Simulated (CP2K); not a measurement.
**SiNH3Br (SMILES N[SiH]Br) at MNDO**

What is the energy change on altering one bond length of SiNH3Br at MNDO? 

Program for the calculation: CP2K 2026.2.

3 further runs of the same task are left out: 3 set aside as unsound or not needed.

## 1. The structure to begin with

The species is SiNH3Br (6 atoms), meant as a doublet with charge 0. As SMILES, `N[SiH]Br`. Geometry: relaxed at GFN2-xTB. This is one conformer, not always the lowest.

Bond lengths: N1–Si2 1.709 Å, Si2–Br3 2.265 Å, N1–H4 1.008 Å, N1–H5 1.005 Å, Si2–H6 1.454 Å. Angles: N1–Si2–Br3 112.8°, N1–Si2–H6 108.3°, Br3–Si2–H6 105.7°, Si2–N1–H4 121.8°, Si2–N1–H5 122.0°, H4–N1–H5 111.2°.

## 2. The energy at MNDO

File molecule.pdb:

```
HETATM    1 N    MOL A   1      -0.748   0.302  -0.551  1.00  0.00           N
HETATM    2 Si   MOL A   1       0.029  -0.401   0.799  1.00  0.00          SI
HETATM    3 Br   MOL A   1       1.906  -1.537   0.238  1.00  0.00          BR
HETATM    4 H    MOL A   1      -0.509   1.224  -0.881  1.00  0.00           H
HETATM    5 H    MOL A   1      -1.144  -0.256  -1.287  1.00  0.00           H
HETATM    6 H    MOL A   1       0.466   0.668   1.682  1.00  0.00           H
END
```

File job.inp:

```
&GLOBAL
  PROJECT_NAME job
  RUN_TYPE ENERGY
  PRINT_LEVEL MEDIUM
&END GLOBAL

&FORCE_EVAL
  METHOD Quickstep
  &DFT
    MULTIPLICITY 2
    UNRESTRICTED_KOHN_SHAM T
    # Quickstep
    &QS
      METHOD MNDO
      EPS_DEFAULT 1.0E-10
      &SE
        &COULOMB
          CUTOFF [angstrom] 50
          RC_RANGE [angstrom] 0
        &END COULOMB
        &EXCHANGE
          CUTOFF [angstrom] 50
          RC_RANGE [angstrom] 0
        &END EXCHANGE
      &END SE
    &END QS
    &POISSON
      PERIODIC NONE
      POISSON_SOLVER ANALYTIC
    &END POISSON
    # SCF settings
    &SCF
      SCF_GUESS ATOMIC
      EPS_SCF 1.0E-07
      MAX_SCF 80
      &DIAGONALIZATION
        ALGORITHM STANDARD
      &END DIAGONALIZATION
      &MIXING
        METHOD DIRECT_P_MIXING
        ALPHA 0.4
      &END MIXING
    &END SCF
    &PRINT
      &MOMENTS
        PERIODIC F
        REFERENCE COM
        MAX_MOMENT 1
      &END MOMENTS
      &MO ON
        ENERGIES T
        OCCUPATION_NUMBERS T
        NDIGITS 6
        &EACH
          QS_SCF 0
        &END EACH
        ADD_LAST NUMERIC
      &END MO
      &HIRSHFELD OFF
      &END HIRSHFELD
    &END PRINT
  &END DFT
  &SUBSYS
    # box in angstrom
    &CELL
      ABC 19.1 18.8 19
      PERIODIC NONE
    &END CELL
    &TOPOLOGY
      COORD_FILE_NAME molecule.pdb
      COORD_FILE_FORMAT PDB
      CONN_FILE_FORMAT OFF
      &CENTER_COORDINATES
      &END CENTER_COORDINATES
    &END TOPOLOGY
  &END SUBSYS
&END FORCE_EVAL
```

Launch:

```console
$ OMP_NUM_THREADS=1 cp2k.psmp -i job.inp -o job.out
```

The program printed:

```text
CP2K| version string:                                       CP2K version 2026.2
[...]
 GLOBAL| Method name                                                        CP2K
[...]
 GLOBAL| Run type                                                         ENERGY
[...]
                             - Atoms:                                          6
[...]
                             - Spherical basis functions:                     15
[...]
 Number of electrons:                                                         10
[...]
     1 P_Mix/Diag. 0.40E+00    0.0     0.43063532       -21.8258274659 -2.18E+01
[...]
    25 DIIS/Diag.  0.39E-07    0.0     0.00000006       -25.1977129687 -2.06E-13
  *** SCF run converged in    25 steps ***
  Core-core repulsion energy [eV]:                            753.35575820445558
  Core Hamiltonian energy [eV]:                             -1139.74694796366020
  Two-electron integral energy [eV]:                         -598.54690027896993
  Electronic energy [eV]:                                   -1439.02039810314523
  Total energy [eV]:                                         -685.66463989868964
  Atomic reference energy [eV]:                               685.34369569263083
  Heat of formation [kcal/mol]:                                -7.40114980158353
[...]
 SE_DIPOLE| Moment [Debye]          3.38898336      -1.66825615      -0.39916300
 SE_DIPOLE| Derivative [a.u.]       0.00000000       0.00000000       0.00000000
 ENERGY| Total FORCE_EVAL ( QS ) energy [hartree]            -25.197712968702472
[...]
```

Run time: 0.28 s. Hardware: 1 thread of Arm Neoverse V1, shared host.

## 3. The distorted shape

File molecule.pdb:

```
HETATM    1 N    MOL A   1      -0.708   0.358  -0.478  1.00  0.00           N
HETATM    2 Si   MOL A   1       0.069  -0.345   0.872  1.00  0.00          SI
HETATM    3 Br   MOL A   1       1.946  -1.481   0.312  1.00  0.00          BR
HETATM    4 H    MOL A   1      -0.469   1.280  -0.808  1.00  0.00           H
HETATM    5 H    MOL A   1      -1.144  -0.256  -1.287  1.00  0.00           H
HETATM    6 H    MOL A   1       0.505   0.723   1.755  1.00  0.00           H
END
```

File qs.inp:

```
&GLOBAL
  PROJECT_NAME qs
  RUN_TYPE ENERGY
  PRINT_LEVEL MEDIUM
&END GLOBAL

&FORCE_EVAL
  METHOD QS
  &DFT
    MULTIPLICITY 2
    LSD T
    &QS
      METHOD MNDO
      EPS_DEFAULT 1.0E-10
      &SE
        &COULOMB
          CUTOFF [angstrom] 50
          RC_RANGE [angstrom] 0
        &END COULOMB
        &EXCHANGE
          CUTOFF [angstrom] 50
          RC_RANGE [angstrom] 0
        &END EXCHANGE
      &END SE
    &END QS
    &POISSON
      PERIODIC NONE
      POISSON_SOLVER ANALYTIC
    &END POISSON
    &SCF
      SCF_GUESS ATOMIC
      EPS_SCF 1.0E-07
      MAX_SCF 80
      &DIAGONALIZATION
        ALGORITHM STANDARD
      &END DIAGONALIZATION
      &MIXING
        METHOD DIRECT_P_MIXING
        ALPHA 0.4
      &END MIXING
    &END SCF
    &PRINT
      &MOMENTS
        PERIODIC F
        REFERENCE COM
        MAX_MOMENT 1
      &END MOMENTS
      &MO ON
        ENERGIES T
        OCCUPATION_NUMBERS T
        NDIGITS 6
        &EACH
          QS_SCF 0
        &END EACH
        ADD_LAST NUMERIC
      &END MO
      &HIRSHFELD OFF
      &END HIRSHFELD
    &END PRINT
  &END DFT
  &SUBSYS
    &CELL
      ABC 19.1 18.8 19
      PERIODIC NONE
    &END CELL
    &TOPOLOGY
      COORD_FILE_NAME molecule.pdb
      COORD_FILE_FORMAT PDB
      CONN_FILE_FORMAT OFF
      &CENTER_COORDINATES
      &END CENTER_COORDINATES
    &END TOPOLOGY
  &END SUBSYS
&END FORCE_EVAL
```

Launch:

```console
$ OMP_NUM_THREADS=1 cp2k.psmp -i qs.inp -o qs.out
```

The program printed:

```text
CP2K| version string:                                       CP2K version 2026.2
[...]
 GLOBAL| Method name                                                        CP2K
[...]
 GLOBAL| Run type                                                         ENERGY
[...]
                             - Atoms:                                          6
[...]
                             - Spherical basis functions:                     15
[...]
 Number of electrons:                                                         10
[...]
     1 P_Mix/Diag. 0.40E+00    0.0     0.42918769       -21.8858070309 -2.19E+01
[...]
    25 DIIS/Diag.  0.96E-07    0.0     0.00000009       -25.1879275093 -1.63E-13
  *** SCF run converged in    25 steps ***
  Core-core repulsion energy [eV]:                            748.38764101529796
  Core Hamiltonian energy [eV]:                             -1138.65629168555029
  Two-electron integral energy [eV]:                         -590.25942667317929
  Electronic energy [eV]:                                   -1433.78600502213976
  Total energy [eV]:                                         -685.39836400684180
  Atomic reference energy [eV]:                               685.34369569263083
  Heat of formation [kcal/mol]:                                -1.26068137463708
[...]
 SE_DIPOLE| Moment [Debye]          3.42901431      -1.63405190      -0.33058183
 SE_DIPOLE| Derivative [a.u.]       0.00000000       0.00000000       0.00000000
 ENERGY| Total FORCE_EVAL ( QS ) energy [hartree]            -25.187927509306085
[...]
```

It took 0.3 s on 1 thread of Arm Neoverse V1, shared host.

## 4. Summary of results

Level: MNDO.

```
                                                         quantity          value
                                        first shape: total energy   -25.19771 Eh
                                       first shape: dipole moment         3.80 D
                  first shape: HOMO energy (highest over α and β)       -8.61 eV
                                   first shape: heat of formation  -7.4 kcal/mol
                                    distorted shape: total energy   -25.18793 Eh
                                   distorted shape: dipole moment         3.81 D
              distorted shape: HOMO energy (highest over α and β)       -8.59 eV
                               distorted shape: heat of formation  -1.3 kcal/mol
energy change with the N1–H5 bond stretched from 1.005 to 1.105 Å       0.266 eV
```

**Reading.** With the N1–H5 bond stretched from 1.005 to 1.105 Å the energy rises by 0.27 eV (6.1 kcal/mol). The first shape isn't relaxed at this level, so the change isn't measured from a minimum.
